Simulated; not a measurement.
# A Zn vacancy in rutile ZnF2, 71 atoms, charge −2, part 2 of 2

PAW. The steps go on from the part before.

### Step 4. Elastic band between the two sites

Contents of in.yaml:

```yaml
crystal:
  lattice:
    - [9.434236, 0.000000, 0.000000]
    - [0.000000, 9.434236, 0.000000]
    - [0.000000, 0.000000, 9.385863]
  atoms:
    - { symbol: Zn, position: [0.999821, 0.000018, 0.000212] }
    - { symbol: Zn, position: [0.999848, 0.000031, 0.333068] }
    - { symbol: Zn, position: [0.999872, 0.000190, 0.665966] }
    - { symbol: Zn, position: [0.000368, 0.500236, 0.999500] }
    - { symbol: Zn, position: [0.000247, 0.500360, 0.333157] }
    - { symbol: Zn, position: [0.000287, 0.500057, 0.666829] }
    - { symbol: Zn, position: [0.500417, 0.000104, 0.999391] }
    - { symbol: Zn, position: [0.500183, 0.000346, 0.333094] }
    - { symbol: Zn, position: [0.500237, 0.000081, 0.666749] }
    - { symbol: Zn, position: [0.499851, 0.499985, 0.007804] }
    - { symbol: Zn, position: [0.499826, 0.500273, 0.658425] }
    - { symbol: Zn, position: [0.254812, 0.254723, 0.169570] }
    - { symbol: Zn, position: [0.255063, 0.255080, 0.496699] }
    - { symbol: Zn, position: [0.248710, 0.248539, 0.833156] }
    - { symbol: Zn, position: [0.251886, 0.748910, 0.166139] }
    - { symbol: Zn, position: [0.251632, 0.748726, 0.500021] }
    - { symbol: Zn, position: [0.252603, 0.747705, 0.833083] }
    - { symbol: Zn, position: [0.748753, 0.252018, 0.166063] }
    - { symbol: Zn, position: [0.748485, 0.251829, 0.499965] }
    - { symbol: Zn, position: [0.747431, 0.252960, 0.833033] }
    - { symbol: Zn, position: [0.744814, 0.744756, 0.169538] }
    - { symbol: Zn, position: [0.745134, 0.745058, 0.496673] }
    - { symbol: Zn, position: [0.751562, 0.751326, 0.833117] }
    - { symbol: F, position: [0.152042, 0.152172, 0.002130] }
    - { symbol: F, position: [0.147831, 0.148107, 0.333233] }
    - { symbol: F, position: [0.152032, 0.152316, 0.664141] }
    - { symbol: F, position: [0.143661, 0.657636, 0.995781] }
    - { symbol: F, position: [0.145571, 0.656690, 0.332988] }
    - { symbol: F, position: [0.143637, 0.657505, 0.670551] }
    - { symbol: F, position: [0.657438, 0.143848, 0.995670] }
    - { symbol: F, position: [0.656293, 0.145917, 0.332962] }
    - { symbol: F, position: [0.657393, 0.143748, 0.670568] }
    - { symbol: F, position: [0.654379, 0.654541, 0.996753] }
    - { symbol: F, position: [0.658644, 0.658327, 0.333277] }
    - { symbol: F, position: [0.654375, 0.654664, 0.669415] }
    - { symbol: F, position: [0.345645, 0.345390, 0.996924] }
    - { symbol: F, position: [0.341635, 0.341170, 0.332980] }
    - { symbol: F, position: [0.345560, 0.345598, 0.669434] }
    - { symbol: F, position: [0.342977, 0.856691, 0.995501] }
    - { symbol: F, position: [0.343859, 0.854834, 0.333193] }
    - { symbol: F, position: [0.342972, 0.856582, 0.670459] }
    - { symbol: F, position: [0.856707, 0.343004, 0.995502] }
    - { symbol: F, position: [0.854717, 0.343988, 0.333146] }
    - { symbol: F, position: [0.856729, 0.342821, 0.670516] }
    - { symbol: F, position: [0.847873, 0.847853, 0.002126] }
    - { symbol: F, position: [0.851997, 0.851891, 0.332951] }
    - { symbol: F, position: [0.848010, 0.847847, 0.664112] }
    - { symbol: F, position: [0.097462, 0.403260, 0.165343] }
    - { symbol: F, position: [0.097632, 0.403423, 0.500907] }
    - { symbol: F, position: [0.100523, 0.403930, 0.833196] }
    - { symbol: F, position: [0.099107, 0.901279, 0.164777] }
    - { symbol: F, position: [0.098922, 0.901165, 0.501429] }
    - { symbol: F, position: [0.097079, 0.903241, 0.833061] }
    - { symbol: F, position: [0.607344, 0.393495, 0.146565] }
    - { symbol: F, position: [0.607092, 0.393228, 0.519899] }
    - { symbol: F, position: [0.597601, 0.402571, 0.833119] }
    - { symbol: F, position: [0.596972, 0.902693, 0.165329] }
    - { symbol: F, position: [0.597174, 0.902946, 0.500877] }
    - { symbol: F, position: [0.596521, 0.899909, 0.833075] }
    - { symbol: F, position: [0.403235, 0.097268, 0.165129] }
    - { symbol: F, position: [0.403260, 0.097473, 0.501001] }
    - { symbol: F, position: [0.403951, 0.100298, 0.833089] }
    - { symbol: F, position: [0.393103, 0.607248, 0.146550] }
    - { symbol: F, position: [0.392795, 0.606933, 0.519431] }
    - { symbol: F, position: [0.402191, 0.597770, 0.833111] }
    - { symbol: F, position: [0.900937, 0.099101, 0.164812] }
    - { symbol: F, position: [0.900850, 0.099039, 0.501299] }
    - { symbol: F, position: [0.903020, 0.097235, 0.833111] }
    - { symbol: F, position: [0.902711, 0.596904, 0.165263] }
    - { symbol: F, position: [0.902886, 0.597002, 0.501080] }
    - { symbol: F, position: [0.900080, 0.596409, 0.833140] }
  symmetry: { detect: false }
kpoints:
  mp_grid: { grid: [1, 1, 1], shift: [0.25, 0.25, 0.25] }
hamiltonian:
  xc: pbesol
total_charge: -2
scf:
  occupations: { method: fermi_dirac, width: 0.01 }
neb:
  images: 5
  f_tol: 0.06
  max_iterations: 90
  relax_end_points: true
  final_atoms:
    - { symbol: Zn, position: [0.999821, 0.000018, 0.000212] }
    - { symbol: Zn, position: [0.999848, 0.000031, 0.333068] }
    - { symbol: Zn, position: [0.999872, 0.000190, 0.665966] }
    - { symbol: Zn, position: [0.000368, 0.500236, 0.999500] }
    - { symbol: Zn, position: [0.000247, 0.500360, 0.333157] }
    - { symbol: Zn, position: [0.000287, 0.500057, 0.666829] }
    - { symbol: Zn, position: [0.500417, 0.000104, 0.999391] }
    - { symbol: Zn, position: [0.500183, 0.000346, 0.333094] }
    - { symbol: Zn, position: [0.500237, 0.000081, 0.666749] }
    - { symbol: Zn, position: [0.499851, 0.499985, 0.007804] }
    - { symbol: Zn, position: [0.499826, 0.500273, 0.658425] }
    - { symbol: Zn, position: [0.254812, 0.254723, 0.169570] }
    - { symbol: Zn, position: [0.500000, 0.500000, 0.333330] }
    - { symbol: Zn, position: [0.248710, 0.248539, 0.833156] }
    - { symbol: Zn, position: [0.251886, 0.748910, 0.166139] }
    - { symbol: Zn, position: [0.251632, 0.748726, 0.500021] }
    - { symbol: Zn, position: [0.252603, 0.747705, 0.833083] }
    - { symbol: Zn, position: [0.748753, 0.252018, 0.166063] }
    - { symbol: Zn, position: [0.748485, 0.251829, 0.499965] }
    - { symbol: Zn, position: [0.747431, 0.252960, 0.833033] }
    - { symbol: Zn, position: [0.744814, 0.744756, 0.169538] }
    - { symbol: Zn, position: [0.745134, 0.745058, 0.496673] }
    - { symbol: Zn, position: [0.751562, 0.751326, 0.833117] }
    - { symbol: F, position: [0.152042, 0.152172, 0.002130] }
    - { symbol: F, position: [0.147831, 0.148107, 0.333233] }
    - { symbol: F, position: [0.152032, 0.152316, 0.664141] }
    - { symbol: F, position: [0.143661, 0.657636, 0.995781] }
    - { symbol: F, position: [0.145571, 0.656690, 0.332988] }
    - { symbol: F, position: [0.143637, 0.657505, 0.670551] }
    - { symbol: F, position: [0.657438, 0.143848, 0.995670] }
    - { symbol: F, position: [0.656293, 0.145917, 0.332962] }
    - { symbol: F, position: [0.657393, 0.143748, 0.670568] }
    - { symbol: F, position: [0.654379, 0.654541, 0.996753] }
    - { symbol: F, position: [0.658644, 0.658327, 0.333277] }
    - { symbol: F, position: [0.654375, 0.654664, 0.669415] }
    - { symbol: F, position: [0.345645, 0.345390, 0.996924] }
    - { symbol: F, position: [0.341635, 0.341170, 0.332980] }
    - { symbol: F, position: [0.345560, 0.345598, 0.669434] }
    - { symbol: F, position: [0.342977, 0.856691, 0.995501] }
    - { symbol: F, position: [0.343859, 0.854834, 0.333193] }
    - { symbol: F, position: [0.342972, 0.856582, 0.670459] }
    - { symbol: F, position: [0.856707, 0.343004, 0.995502] }
    - { symbol: F, position: [0.854717, 0.343988, 0.333146] }
    - { symbol: F, position: [0.856729, 0.342821, 0.670516] }
    - { symbol: F, position: [0.847873, 0.847853, 0.002126] }
    - { symbol: F, position: [0.851997, 0.851891, 0.332951] }
    - { symbol: F, position: [0.848010, 0.847847, 0.664112] }
    - { symbol: F, position: [0.097462, 0.403260, 0.165343] }
    - { symbol: F, position: [0.097632, 0.403423, 0.500907] }
    - { symbol: F, position: [0.100523, 0.403930, 0.833196] }
    - { symbol: F, position: [0.099107, 0.901279, 0.164777] }
    - { symbol: F, position: [0.098922, 0.901165, 0.501429] }
    - { symbol: F, position: [0.097079, 0.903241, 0.833061] }
    - { symbol: F, position: [0.607344, 0.393495, 0.146565] }
    - { symbol: F, position: [0.607092, 0.393228, 0.519899] }
    - { symbol: F, position: [0.597601, 0.402571, 0.833119] }
    - { symbol: F, position: [0.596972, 0.902693, 0.165329] }
    - { symbol: F, position: [0.597174, 0.902946, 0.500877] }
    - { symbol: F, position: [0.596521, 0.899909, 0.833075] }
    - { symbol: F, position: [0.403235, 0.097268, 0.165129] }
    - { symbol: F, position: [0.403260, 0.097473, 0.501001] }
    - { symbol: F, position: [0.403951, 0.100298, 0.833089] }
    - { symbol: F, position: [0.393103, 0.607248, 0.146550] }
    - { symbol: F, position: [0.392795, 0.606933, 0.519431] }
    - { symbol: F, position: [0.402191, 0.597770, 0.833111] }
    - { symbol: F, position: [0.900937, 0.099101, 0.164812] }
    - { symbol: F, position: [0.900850, 0.099039, 0.501299] }
    - { symbol: F, position: [0.903020, 0.097235, 0.833111] }
    - { symbol: F, position: [0.902711, 0.596904, 0.165263] }
    - { symbol: F, position: [0.902886, 0.597002, 0.501080] }
    - { symbol: F, position: [0.900080, 0.596409, 0.833140] }
```

Started as:

```
$ dft run in.yaml --threads 8 --pin off --max-ram 118750MiB --runs-dir r --events-out ev --progress --plain --backend cuda --devices 0,
```

Only the run's report was kept, not its log:

| item | value |
| --- | --- |
| plane waves | 16327 |
| k points | 1 |
| bands | 378 |
| electrons | 614 |
| SCF iterations of the last step | 6 |
| free energy (eV) | -113897.7933 |
| E at zero smearing (eV) | -113897.7933 |
| Fermi energy (eV) | 5.440 |
| largest force (eV/Å) | 0.014 on atom 13 |

Wall time 76 s (1 × NVIDIA GB300 Max-Q with 8 threads of Arm Neoverse-V2, shared host); peak host memory 2.3 GiB.

The converged band, image by image:

| image | path (Å) | energy (eV) | Zn13: x | y | z (Å) |
| --- | --- | --- | --- | --- | --- |
| 0 | 0.00 | 0.000 | 2.406 | 2.406 | 4.662 |
| 1 | 0.81 | 0.243 | 2.794 | 2.776 | 4.575 |
| 2 | 1.61 | 0.421 | 3.346 | 3.197 | 4.521 |
| 3 | 2.42 | 0.678 | 3.831 | 3.377 | 4.315 |
| 4 | 3.22 | 1.062 | 4.184 | 3.844 | 3.922 |
| 5 | 4.13 | 0.394 | 4.524 | 4.375 | 3.388 |
| 6 | 5.03 | 0.001 | 4.704 | 4.705 | 3.125 |

At the highest image the nearest atoms to Zn13 are F37 at 1.77 Å, F55 at 1.86 Å, F64 at 2.01 Å, F38 at 2.42 Å, F54 at 2.62 Å.

The barrier read from these images is 1.06 eV, at the single k point (¼, ¼, ¼) in a cell of 71 atoms.

### Step 5. HSE06 single point

Contents of in.yaml:

```yaml
crystal:
  lattice:
    - [9.434236, 0.000000, 0.000000]
    - [0.000000, 9.434236, 0.000000]
    - [0.000000, 0.000000, 9.385863]
  atoms:
    - { symbol: Zn, position: [0.996027, 0.998346, 0.999070] }
    - { symbol: Zn, position: [0.003846, 0.996853, 0.330735] }
    - { symbol: Zn, position: [0.005518, 0.999342, 0.666622] }
    - { symbol: Zn, position: [0.996342, 0.503389, 0.996225] }
    - { symbol: Zn, position: [0.006757, 0.494489, 0.332647] }
    - { symbol: Zn, position: [0.004730, 0.498800, 0.660574] }
    - { symbol: Zn, position: [0.500375, 0.001547, 0.997210] }
    - { symbol: Zn, position: [0.497374, 0.003298, 0.333435] }
    - { symbol: Zn, position: [0.495047, 0.009145, 0.658637] }
    - { symbol: Zn, position: [0.495353, 0.492658, 0.024689] }
    - { symbol: Zn, position: [0.503698, 0.511082, 0.691634] }
    - { symbol: Zn, position: [0.234034, 0.235605, 0.153629] }
    - { symbol: Zn, position: [0.443505, 0.407446, 0.417820] }
    - { symbol: Zn, position: [0.254190, 0.256157, 0.810303] }
    - { symbol: Zn, position: [0.252419, 0.750034, 0.165146] }
    - { symbol: Zn, position: [0.252770, 0.747147, 0.498743] }
    - { symbol: Zn, position: [0.249897, 0.752297, 0.834366] }
    - { symbol: Zn, position: [0.747941, 0.253319, 0.168306] }
    - { symbol: Zn, position: [0.761762, 0.244812, 0.502196] }
    - { symbol: Zn, position: [0.749119, 0.249591, 0.835087] }
    - { symbol: Zn, position: [0.741959, 0.742816, 0.172780] }
    - { symbol: Zn, position: [0.750098, 0.750556, 0.497653] }
    - { symbol: Zn, position: [0.750573, 0.753817, 0.836428] }
    - { symbol: F, position: [0.150197, 0.143629, 0.984097] }
    - { symbol: F, position: [0.149209, 0.134157, 0.310951] }
    - { symbol: F, position: [0.151693, 0.140399, 0.677754] }
    - { symbol: F, position: [0.151176, 0.650315, 0.998243] }
    - { symbol: F, position: [0.155140, 0.651015, 0.332187] }
    - { symbol: F, position: [0.158480, 0.651444, 0.668342] }
    - { symbol: F, position: [0.654075, 0.149021, 0.000278] }
    - { symbol: F, position: [0.658775, 0.149492, 0.336773] }
    - { symbol: F, position: [0.658880, 0.149853, 0.668382] }
    - { symbol: F, position: [0.656179, 0.645656, 0.000947] }
    - { symbol: F, position: [0.657280, 0.654830, 0.338779] }
    - { symbol: F, position: [0.654242, 0.653006, 0.672898] }
    - { symbol: F, position: [0.340531, 0.345313, 0.989076] }
    - { symbol: F, position: [0.310506, 0.372114, 0.289032] }
    - { symbol: F, position: [0.365215, 0.360743, 0.658868] }
    - { symbol: F, position: [0.340527, 0.860777, 0.996149] }
    - { symbol: F, position: [0.343786, 0.853827, 0.335750] }
    - { symbol: F, position: [0.347631, 0.851202, 0.665753] }
    - { symbol: F, position: [0.842593, 0.351970, 0.998883] }
    - { symbol: F, position: [0.848208, 0.347838, 0.335449] }
    - { symbol: F, position: [0.849376, 0.347856, 0.671229] }
    - { symbol: F, position: [0.841405, 0.847682, 0.004827] }
    - { symbol: F, position: [0.848504, 0.855211, 0.330313] }
    - { symbol: F, position: [0.845862, 0.850583, 0.666527] }
    - { symbol: F, position: [0.080141, 0.392666, 0.154992] }
    - { symbol: F, position: [0.094375, 0.409026, 0.498291] }
    - { symbol: F, position: [0.097875, 0.404470, 0.830197] }
    - { symbol: F, position: [0.093254, 0.891350, 0.159103] }
    - { symbol: F, position: [0.094874, 0.891551, 0.500541] }
    - { symbol: F, position: [0.087575, 0.889588, 0.834925] }
    - { symbol: F, position: [0.588511, 0.387554, 0.181046] }
    - { symbol: F, position: [0.612068, 0.399250, 0.519475] }
    - { symbol: F, position: [0.597883, 0.402106, 0.849710] }
    - { symbol: F, position: [0.593634, 0.902104, 0.166745] }
    - { symbol: F, position: [0.596811, 0.899987, 0.501409] }
    - { symbol: F, position: [0.594658, 0.901663, 0.830551] }
    - { symbol: F, position: [0.406649, 0.102632, 0.162273] }
    - { symbol: F, position: [0.421764, 0.114429, 0.492363] }
    - { symbol: F, position: [0.409406, 0.104601, 0.829075] }
    - { symbol: F, position: [0.405463, 0.616386, 0.160504] }
    - { symbol: F, position: [0.406158, 0.595571, 0.510463] }
    - { symbol: F, position: [0.404313, 0.606750, 0.849869] }
    - { symbol: F, position: [0.898203, 0.099705, 0.161393] }
    - { symbol: F, position: [0.905313, 0.093536, 0.500357] }
    - { symbol: F, position: [0.895938, 0.093514, 0.834064] }
    - { symbol: F, position: [0.905050, 0.599760, 0.169091] }
    - { symbol: F, position: [0.903347, 0.604015, 0.500428] }
    - { symbol: F, position: [0.903492, 0.600862, 0.828963] }
  symmetry: { detect: false }
kpoints:
  mp_grid: { grid: [1, 1, 1], shift: [0.25, 0.25, 0.25] }
hamiltonian:
  xc: hse06
total_charge: -2
scf:
  occupations: { method: fermi_dirac, width: 0.01 }
output:
  forces: true
  eigenvalues: true
  populations: true
  charged_corrections: { epsilon: 9 }
  eigenstates: { kpoints: [[0.25, 0.25, 0.25]], e_range: [-6.0, 6.0], localisation: true }
```

Started as:

```
$ dft run in.yaml --threads 8 --pin off --max-ram 118750MiB --runs-dir r --events-out ev --progress --plain --backend cuda --devices 0,
```

Only the run's report was kept, not its log:

| item | value |
| --- | --- |
| plane waves | 16327 |
| k points | 1 |
| bands | 378 |
| electrons | 614 |
| SCF iterations | 16 |
| outer exchange loops | 2 |
| free energy (eV) | -115151.8899 |
| E at zero smearing (eV) | -115151.8899 |
| Fermi energy (eV) | 5.040 |
| largest force (eV/Å) | 0.110 on atom 12 |
| monopole term (eV) | 0.964 |

It took 24 s on 1 × NVIDIA GB300 Max-Q with 8 threads of Arm Neoverse-V2, shared host; peak host memory 3.4 GiB.

Spacing of the frontier levels at the single k point (¼, ¼, ¼): 6.63 eV (1.727 to 8.354 eV).

Frontier states and how far they spread:

| level (eV) | spin | filling | atoms sharing it | main element | its share | largest atom |
| --- | --- | --- | --- | --- | --- | --- |
| -0.36 | both | 2.00 | 26.9 | F | 0.71 | F25 (0.11) |
| -0.32 | both | 2.00 | 27.6 | F | 0.68 | – |
| -0.26 | both | 2.00 | 17.8 | F | 0.68 | F49 (0.15) |
| -0.20 | both | 2.00 | 21.8 | F | 0.67 | F26 (0.14) |
| -0.14 | both | 2.00 | 16.4 | F | 0.66 | F63 (0.15) |
| -0.09 | both | 2.00 | 23.4 | F | 0.69 | – |
| 0.00 | both | 2.00 | 14.7 | F | 0.66 | F25 (0.17) |
| 6.63 | both | 0.00 | 65.3 | F | 0.59 | – |

### Step 6. Summary of results

What follows sums up all 2 parts.

```
                   level         time  top filled to lowest empty (eV)
      PBEsol, relaxation  5.1 s (GPU)                             3.90
                   HSE06   24 s (GPU)                             6.47
HSE06, at the band's top   24 s (GPU)                             6.63
```

| quantity | value |
| --- | --- |
| relaxation | 5 recorded steps, 1.87 eV gained |
| largest shift | 0.25 Å (F55) |
| barrier forwards, backwards | 1.06, 1.06 eV |
| jump | Zn by 3.60 Å |
| band iterations | 27 |
| top less start by HSE06 | 1.13 eV |

Relaxation gains 1.87 eV, with shifts up to 0.25 Å (F55). The PBEsol barrier is 1.06 eV forwards and 1.06 eV back, about 41 times kT at 300 K, without charge corrections. The cell's size and k points aren't converged for it. The top is a first-order saddle. On the same two geometries HSE06 gives 1.13 eV. At the same k points, PBEsol gives a spacing 2.57 eV smaller than the 6.47 eV of HSE06. In a defect cell this spacing can involve defect levels, so it need not be the gap.
